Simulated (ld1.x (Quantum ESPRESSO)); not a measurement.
# A TM potential for tellurium, from input to tests, part 2 of 2

Task: generate the file, and judge it by its errors in other configurations, its logarithmic derivatives, its ghosts and its cutoff.

ld1.x (Quantum ESPRESSO) 7.5; LDA (PW92), scalar-relativistic. Step numbers count through all parts.

## Step 3: Transferability test

Te.test.in reads:

```
 &input
   title='Te', zed=52., rel=1, dft='PW', iswitch=2,
   config='[Kr] 4d10 5s2 5p3 5d-2'
 /
 &test
   file_pseudo='Te.UPF', nconf=10,
   configts(1)='5s2 5p3',
   configts(2)='5s2 5p4',
   configts(3)='5s2 5p2',
   configts(4)='5s2 5p1',
   configts(5)='5s1 5p5',
   configts(6)='5s2 5p4.3',
   configts(7)='5s1 5p4',
   configts(8)='5s2 5p3.5',
   configts(9)='5s2 5p3', lsdts(9)=1,
   configts(10)='5s2 5p4', lsdts(10)=1
 /
```

Command:

```
ld1.x < Te.test.in > Te.test.out
```

Te.test.out, the pseudopotential blocks:

```text
     ---------------------- Testing the pseudopotential ----------------------

     Te
     scalar relativistic calculation

     atomic number is 52.00   valence charge is  6.00
     dft =PW   lsd =0 sic =0 latt =0  beta=0.20 tr2=1.0E-14
     mesh =1245 r(mesh) =  99.36066 xmin = -7.00 dx = 0.01250

     n l     nl             e AE (Ry)        e PS (Ry)    De AE-PS (Ry)
     1 0     5S   1( 2.00)       -1.74434       -1.74433       -0.00001
     2 1     5P   1( 3.00)       -1.02096       -1.02097        0.00000

     eps = 2.4E-17  iter =  4

     Etot =  -13576.968285 Ry,   -6788.484143 Ha, -184724.064028 eV
     Etotps =   -44.947182 Ry,     -22.473591 Ha,    -611.537566 eV

     Ekin =       4.305240 Ry,       2.152620 Ha,      58.575770 eV
     Encl =     -24.516198 Ry,     -12.258099 Ha,    -333.559863 eV
     Ehrt =       9.799651 Ry,       4.899825 Ha,     133.331044 eV
     Ecxc =     -33.173616 Ry,     -16.586808 Ha,    -451.350034 eV
     (Ecc =     -29.156396 Ry,     -14.578198 Ha,    -396.692972 eV)
     Epseu=      -1.362259 Ry,      -0.681130 Ha,     -18.534482 eV

     ---------------------- End of pseudopotential test ----------------------

     ---------------------- Testing the pseudopotential ----------------------

     Te
     scalar relativistic calculation

     atomic number is 52.00   valence charge is  6.00
     dft =PW   lsd =0 sic =0 latt =0  beta=0.20 tr2=1.0E-14
     mesh =1245 r(mesh) =  99.36066 xmin = -7.00 dx = 0.01250

     n l     nl             e AE (Ry)        e PS (Ry)    De AE-PS (Ry)
     1 0     5S   1( 2.00)       -1.12876       -1.12594       -0.00283
     2 1     5P   1( 4.00)       -0.44916       -0.44780       -0.00136

     eps = 1.8E-15  iter = 10

     Etot =  -13577.696645 Ry,   -6788.848323 Ha, -184733.973871 eV
     Etotps =   -45.674890 Ry,     -22.837445 Ha,    -621.438536 eV
     dEtot_ae =      -0.728360 Ry
     dEtot_ps =      -0.727708 Ry,   Delta E=      -0.000652 Ry

     Ekin =       4.673403 Ry,       2.336701 Ha,      63.584883 eV
     Encl =     -28.372813 Ry,     -14.186407 Ha,    -386.031788 eV
     Ehrt =      13.178745 Ry,       6.589373 Ha,     179.305967 eV
     Ecxc =     -33.727733 Ry,     -16.863866 Ha,    -458.889181 eV
     (Ecc =     -29.156396 Ry,     -14.578198 Ha,    -396.692972 eV)
     Epseu=      -1.426492 Ry,      -0.713246 Ha,     -19.408417 eV

     ---------------------- End of pseudopotential test ----------------------

     ---------------------- Testing the pseudopotential ----------------------

     Te
     scalar relativistic calculation

     atomic number is 52.00   valence charge is  6.00
     dft =PW   lsd =0 sic =0 latt =0  beta=0.20 tr2=1.0E-14
     mesh =1245 r(mesh) =  99.36066 xmin = -7.00 dx = 0.01250

     n l     nl             e AE (Ry)        e PS (Ry)    De AE-PS (Ry)
     1 0     5S   1( 2.00)       -2.43060       -2.43605        0.00545  !
     2 1     5P   1( 2.00)       -1.66013       -1.66334        0.00321

     eps = 4.9E-16  iter =  7

     Etot =  -13575.632948 Ry,   -6787.816474 Ha, -184705.895845 eV
     Etotps =   -43.610016 Ry,     -21.805008 Ha,    -593.344501 eV
     dEtot_ae =       1.335337 Ry
     dEtot_ps =       1.337166 Ry,   Delta E=      -0.001829 Ry

     Ekin =       3.711342 Ry,       1.855671 Ha,      50.495377 eV
     Encl =     -20.232687 Ry,     -10.116344 Ha,    -275.279737 eV
     Ehrt =       6.665300 Ry,       3.332650 Ha,      90.686020 eV
     Ecxc =     -32.529720 Ry,     -16.264860 Ha,    -442.589381 eV
     (Ecc =     -29.156396 Ry,     -14.578198 Ha,    -396.692972 eV)
     Epseu=      -1.224251 Ry,      -0.612125 Ha,     -16.656781 eV

     ---------------------- End of pseudopotential test ----------------------

     ---------------------- Testing the pseudopotential ----------------------

     Te
     scalar relativistic calculation

     atomic number is 52.00   valence charge is  6.00
     dft =PW   lsd =0 sic =0 latt =0  beta=0.20 tr2=1.0E-14
     mesh =1245 r(mesh) =  99.36066 xmin = -7.00 dx = 0.01250

     n l     nl             e AE (Ry)        e PS (Ry)    De AE-PS (Ry)
     1 0     5S   1( 2.00)       -3.17060       -3.18332        0.01273  !
     2 1     5P   1( 1.00)       -2.35084       -2.35840        0.00756  !

     eps = 2.6E-16  iter =  7

     Etot =  -13573.631776 Ry,   -6786.815888 Ha, -184678.668514 eV
     Etotps =   -41.602968 Ry,     -20.801484 Ha,    -566.037218 eV
     dEtot_ae =       3.336509 Ry
     dEtot_ps =       3.344214 Ry,   Delta E=      -0.007705 Ry

     Ekin =       2.892928 Ry,       1.446464 Ha,      39.360292 eV
     Encl =     -15.662450 Ry,      -7.831225 Ha,    -213.098494 eV
     Ehrt =       3.986570 Ry,       1.993285 Ha,      54.240047 eV
     Ecxc =     -31.825949 Ry,     -15.912974 Ha,    -433.014090 eV
     (Ecc =     -29.156396 Ry,     -14.578198 Ha,    -396.692972 eV)
     Epseu=      -0.994067 Ry,      -0.497034 Ha,     -13.524973 eV

     ---------------------- End of pseudopotential test ----------------------

     ---------------------- Testing the pseudopotential ----------------------

     Te
     scalar relativistic calculation

     atomic number is 52.00   valence charge is  6.00
     dft =PW   lsd =0 sic =0 latt =0  beta=0.20 tr2=1.0E-14
     mesh =1245 r(mesh) =  99.36066 xmin = -7.00 dx = 0.01250

     n l     nl             e AE (Ry)        e PS (Ry)    De AE-PS (Ry)
     1 0     5S   1( 1.00)       -1.18452       -1.18608        0.00156
     2 1     5P   1( 5.00)       -0.48898       -0.48878       -0.00020

     eps = 8.3E-15  iter =  7

     Etot =  -13577.009015 Ry,   -6788.504507 Ha, -184724.618185 eV
     Etotps =   -44.987099 Ry,     -22.493549 Ha,    -612.080660 eV
     dEtot_ae =      -0.040730 Ry
     dEtot_ps =      -0.039917 Ry,   Delta E=      -0.000813 Ry

     Ekin =       4.994940 Ry,       2.497470 Ha,      67.959617 eV
     Encl =     -27.836734 Ry,     -13.918367 Ha,    -378.738067 eV
     Ehrt =      12.909794 Ry,       6.454897 Ha,     175.646699 eV
     Ecxc =     -33.548794 Ry,     -16.774397 Ha,    -456.454590 eV
     (Ecc =     -29.156396 Ry,     -14.578198 Ha,    -396.692972 eV)
     Epseu=      -1.506305 Ry,      -0.753152 Ha,     -20.494319 eV

     ---------------------- End of pseudopotential test ----------------------

     ---------------------- Testing the pseudopotential ----------------------

     Te
     scalar relativistic calculation

     atomic number is 52.00   valence charge is  6.00
     dft =PW   lsd =0 sic =0 latt =0  beta=0.20 tr2=1.0E-14
     mesh =1245 r(mesh) =  99.36066 xmin = -7.00 dx = 0.01250

     n l     nl             e AE (Ry)        e PS (Ry)    De AE-PS (Ry)
     1 0     5S   1( 2.00)       -0.96215       -0.95903       -0.00312
     2 1     5P   1( 4.30)       -0.29455       -0.29318       -0.00138

     eps = 9.2E-15  iter = 10

     Etot =  -13577.807945 Ry,   -6788.903973 Ha, -184735.488183 eV
     Etotps =   -45.785804 Ry,     -22.892902 Ha,    -622.947601 eV
     dEtot_ae =      -0.839660 Ry
     dEtot_ps =      -0.838622 Ry,   Delta E=      -0.001038 Ry

     Ekin =       4.739221 Ry,       2.369611 Ha,      64.480387 eV
     Encl =     -29.413635 Ry,     -14.706818 Ha,    -400.192893 eV
     Ehrt =      14.193214 Ry,       7.096607 Ha,     193.108509 eV
     Ecxc =     -33.870316 Ry,     -16.935158 Ha,    -460.829130 eV
     (Ecc =     -29.156396 Ry,     -14.578198 Ha,    -396.692972 eV)
     Epseu=      -1.434287 Ry,      -0.717144 Ha,     -19.514473 eV

     ---------------------- End of pseudopotential test ----------------------

     ---------------------- Testing the pseudopotential ----------------------

     Te
     scalar relativistic calculation

     atomic number is 52.00   valence charge is  6.00
     dft =PW   lsd =0 sic =0 latt =0  beta=0.20 tr2=1.0E-14
     mesh =1245 r(mesh) =  99.36066 xmin = -7.00 dx = 0.01250

     n l     nl             e AE (Ry)        e PS (Ry)    De AE-PS (Ry)
     1 0     5S   1( 1.00)       -1.80225       -1.80773        0.00548  !
     2 1     5P   1( 4.00)       -1.06548       -1.06748        0.00201

     eps = 5.2E-15  iter =  7

     Etot =  -13576.238194 Ry,   -6788.119097 Ha, -184714.130630 eV
     Etotps =   -44.215347 Ry,     -22.107673 Ha,    -601.580436 eV
     dEtot_ae =       0.730091 Ry
     dEtot_ps =       0.731836 Ry,   Delta E=      -0.001744 Ry

     Ekin =       4.639338 Ry,       2.319669 Ha,      63.121405 eV
     Encl =     -23.967371 Ry,     -11.983685 Ha,    -326.092692 eV
     Ehrt =       9.546759 Ry,       4.773380 Ha,     129.890276 eV
     Ecxc =     -32.983493 Ry,     -16.491747 Ha,    -448.763290 eV
     (Ecc =     -29.156396 Ry,     -14.578198 Ha,    -396.692972 eV)
     Epseu=      -1.450579 Ry,      -0.725290 Ha,     -19.736135 eV

     ---------------------- End of pseudopotential test ----------------------

     ---------------------- Testing the pseudopotential ----------------------

     Te
     scalar relativistic calculation

     atomic number is 52.00   valence charge is  6.00
     dft =PW   lsd =0 sic =0 latt =0  beta=0.20 tr2=1.0E-14
     mesh =1245 r(mesh) =  99.36066 xmin = -7.00 dx = 0.01250

     n l     nl             e AE (Ry)        e PS (Ry)    De AE-PS (Ry)
     1 0     5S   1( 2.00)       -1.42623       -1.42446       -0.00177
     2 1     5P   1( 3.50)       -0.72531       -0.72438       -0.00093

     eps = 3.8E-16  iter =  9

     Etot =  -13577.403996 Ry,   -6788.701998 Ha, -184729.992182 eV
     Etotps =   -45.382752 Ry,     -22.691376 Ha,    -617.463802 eV
     dEtot_ae =      -0.435711 Ry
     dEtot_ps =      -0.435570 Ry,   Delta E=      -0.000141 Ry

     Ekin =       4.517740 Ry,       2.258870 Ha,      61.466990 eV
     Encl =     -26.509652 Ry,     -13.254826 Ha,    -360.682185 eV
     Ehrt =      11.475719 Ry,       5.737860 Ha,     156.135112 eV
     Ecxc =     -33.464159 Ry,     -16.732080 Ha,    -455.303081 eV
     (Ecc =     -29.156396 Ry,     -14.578198 Ha,    -396.692972 eV)
     Epseu=      -1.402401 Ry,      -0.701200 Ha,     -19.080637 eV

     ---------------------- End of pseudopotential test ----------------------

     ---------------------- Testing the pseudopotential ----------------------

     Te
     scalar relativistic calculation

     atomic number is 52.00   valence charge is  6.00
     dft =PW   lsd =1 sic =0 latt =0  beta=0.20 tr2=1.0E-14
     mesh =1245 r(mesh) =  99.36066 xmin = -7.00 dx = 0.01250

     n l     nl             e AE (Ry)        e PS (Ry)    De AE-PS (Ry)
     1 0     5S   1( 1.00)       -1.79460       -1.79402       -0.00058
     2 1     5P   1( 3.00)       -1.07238       -1.07211       -0.00027
     1 0     5S   2( 1.00)       -1.65829       -1.65793       -0.00036
     2 1     5P   2( 0.00)       -0.93335       -0.93310       -0.00025

     eps = 6.8E-16  iter =  7

     Etot =  -13577.070532 Ry,   -6788.535266 Ha, -184725.455170 eV
     Etotps =   -45.049486 Ry,     -22.524743 Ha,    -612.929486 eV
     dEtot_ae =      -0.102247 Ry
     dEtot_ps =      -0.102304 Ry,   Delta E=       0.000057 Ry

     Ekin =       4.339790 Ry,       2.169895 Ha,      59.045852 eV
     Encl =     -24.577510 Ry,     -12.288755 Ha,    -334.394053 eV
     Ehrt =       9.841195 Ry,       4.920598 Ha,     133.896280 eV
     Ecxc =     -33.294467 Ry,     -16.647234 Ha,    -452.994303 eV
     (Ecc =     -29.156396 Ry,     -14.578198 Ha,    -396.692972 eV)
     Epseu=      -1.358495 Ry,      -0.679247 Ha,     -18.483262 eV

     ---------------------- End of pseudopotential test ----------------------

     ---------------------- Testing the pseudopotential ----------------------

     Te
     scalar relativistic calculation

     atomic number is 52.00   valence charge is  6.00
     dft =PW   lsd =1 sic =0 latt =0  beta=0.20 tr2=1.0E-14
     mesh =1245 r(mesh) =  99.36066 xmin = -7.00 dx = 0.01250

     n l     nl             e AE (Ry)        e PS (Ry)    De AE-PS (Ry)
     1 0     5S   1( 1.00)       -1.16028       -1.15721       -0.00308
     2 1     5P   1( 3.00)       -0.48059       -0.47907       -0.00152
     1 0     5S   2( 1.00)       -1.08291       -1.07999       -0.00292
     2 1     5P   2( 1.00)       -0.40448       -0.40313       -0.00135

     eps = 8.6E-15  iter =  9

     Etot =  -13577.734432 Ry,   -6788.867216 Ha, -184734.487990 eV
     Etotps =   -45.712611 Ry,     -22.856306 Ha,    -621.951762 eV
     dEtot_ae =      -0.766147 Ry
     dEtot_ps =      -0.765429 Ry,   Delta E=      -0.000718 Ry

     Ekin =       4.688057 Ry,       2.344029 Ha,      63.784270 eV
     Encl =     -28.403361 Ry,     -14.201681 Ha,    -386.447419 eV
     Ehrt =      13.202640 Ry,       6.601320 Ha,     179.631065 eV
     Ecxc =     -33.774220 Ry,     -16.887110 Ha,    -459.521674 eV
     (Ecc =     -29.156396 Ry,     -14.578198 Ha,    -396.692972 eV)
     Epseu=      -1.425727 Ry,      -0.712864 Ha,     -19.398005 eV

     ---------------------- End of pseudopotential test ----------------------
```

Excitation and ionisation energies from 5s2 5p3, with the error of the potential. Spin-polarised rows fill open shells by Hund's rule and count from the unpolarised reference.

| valence configuration | charge | ΔE all-electron (eV) | error AE − PS (meV) |
| --- | --- | --- | --- |
| 5s2 5p4 | 0 | -9.910 | -8.9 |
| 5s2 5p2 | +2 | 18.168 | -25 |
| 5s2 5p1 | +3 | 45.396 | -105 |
| 5s1 5p5 | 0 | -0.554 | -11 |
| 5s2 5p4.3 | -0.3 | -11.424 | -14 |
| 5s1 5p4 | +1 | 9.933 | -24 |
| 5s2 5p3.5 | +0.5 | -5.928 | -1.9 |
| 5s2 5p3 (spin-polarised) | +1 | -1.391 | +0.8 |
| 5s2 5p4 (spin-polarised) | 0 | -10.424 | -9.8 |

## Step 4: Does it scatter like the atom?

Taken from the files of the generation run. The phase is arctan(r·u′/u) with u = r·R, unwrapped, with energies in Ry. A pole is an energy at which the radial function vanishes at the test radius. The pseudo phase is shifted by a multiple of π to meet the all-electron one at the reference energy. Levels narrower than the energy grid can be missing from the poles. The last column is the largest difference on the grid between −1 and +1 Ry.

```tsv
channel	radius (bohr)	reference (Ry)	poles AE	poles PS	window around the reference with phases within 0.05 rad (Ry)	largest difference near zero (rad)
s	2.35	-1.74	-0.11	0.03, 4.47	below 2.2	0.024
p	2.35	-1.02	1.41	1.74	below 2.9	0.019
d	2.35	-0.20	-3.66, 4.07	2.31	-3.1 to 0.4	0.171
```

Phases (rad) along the scan:

```
E (Ry)    d AE    d PS    p AE    p PS
 -4.00   1.200  -1.797   1.285   1.294
 -3.52  -1.693  -1.813   1.248   1.258
 -3.04  -1.786  -1.832   1.195   1.206
 -2.56  -1.827  -1.857   1.111   1.123
 -2.08  -1.867  -1.888   0.956   0.968
 -1.60  -1.916  -1.931   0.601   0.611
 -1.12  -1.984  -1.994  -0.232  -0.231
 -0.64  -2.093  -2.097  -0.977  -0.972
 -0.16  -2.293  -2.293  -1.280  -1.269
  0.32  -2.724  -2.757  -1.420  -1.405
  0.80  -3.506  -3.677  -1.502  -1.483
  1.28  -4.094  -4.286  -1.558  -1.534
  1.76  -4.364  -4.546  -1.601  -1.572
  2.24  -4.502  -4.695  -1.638  -1.603
  2.72  -4.584  -4.815  -1.674  -1.629
  3.20  -4.641  -4.954  -1.711  -1.653
  3.68  -4.684  -5.199  -1.753  -1.676
  4.16  -4.719  -5.874  -1.806  -1.700
  4.64  -4.750  -6.974  -1.881  -1.727
```

## Step 5: Plane-wave convergence, by spherical Bessel functions

A separate test, outside the generator: the pseudo-atom's Hamiltonian at the reference potential is diagonalised in spherical Bessel functions j_l(qr) that vanish at 20 bohr, with q² up to the cutoff.

All-electron valence levels (Ry): 5s -1.7443, 5p -1.0210. The lowest levels of each channel (Ry) by cutoff; the last column sums, over occupied levels, occupation times the distance from the level at 400 Ry. A positive value at high cutoff is not a bound level.

```
cutoff (Ry)      s #1     s #2     p #1     p #2     d #1     f #1  Σ f·Δε (mRy)
          8  -35.6288  -1.6598  -1.0871  -0.3305  -0.2703  -0.0550         367.1
         15  -46.2646  -1.6910  -6.4667  -1.0194  -0.2709  -0.0550         113.8
         25  -48.7126  -1.7093  -9.5445  -1.0210  -0.2771  -0.0550          72.6
         40  -52.6990  -1.7380  -9.6237  -1.0215  -0.2801  -0.0550          13.9
         55  -53.3005  -1.7400  -9.6272  -1.0215  -0.2801  -0.0550           9.8
         80  -53.6818  -1.7435  -9.6314  -1.0215  -0.2802  -0.0550           2.8
        110  -53.7850  -1.7442  -9.6344  -1.0215  -0.2802  -0.0550           1.2
        120  -53.8036  -1.7444  -9.6346  -1.0215  -0.2802  -0.0550           0.8
        160  -53.8274  -1.7446  -9.6348  -1.0215  -0.2802  -0.0550           0.4
        400  -53.8641  -1.7448  -9.6348  -1.0215  -0.2802  -0.0550           0.0
```

The sum stays within 10 mRy from 55 Ry and within 1 mRy from 120 Ry. The sum leaves out empty levels, which can need more. Ghost test: ghost states, bound below the all-electron valence or empty levels of the same l: s at -732.9 eV, p at -131.1 eV.

## Step 6: Results

This closing draws on all 2 parts.

| quantity | value |
| --- | --- |
| cutoffs for 10 and 1 mRy, occupied levels | 55 Ry and 120 Ry |
| bound ghosts | s at -732.86 eV, p at -131.09 eV |
| largest test error (AE − PS), unpolarised tests | -105 meV, for 5s2 5p1 |
| largest phase difference near zero energy, channels read | 0.171 rad |

A bound ghost (s, p) makes it unfit for use: electrons can fall into a state that the atom doesn't have. The worst unpolarised test, 5s2 5p1, is off by 105 meV on 45.4 eV; by total energies transferability rates as fair for so large an energy. That test lies far up in energy; among those under 40 eV, nearer to bonding, the largest error is 25 meV. By its cutoff, 55 Ry for the looser tolerance, it is of middling hardness. The slowest occupied level is 5s: taken alone it needs 100 Ry to come within 1 mRy, against 18 Ry for 5p. Near zero energy the largest phase difference among the channels read is 0.17 rad, in the d channel. These are tests on the free atom; a crystal test is still owed.

Timing: the calculation behind this needed 1.5 s of wall time on one thread of Arm Neoverse V2. The machine was shared with other jobs, which can slow a run.
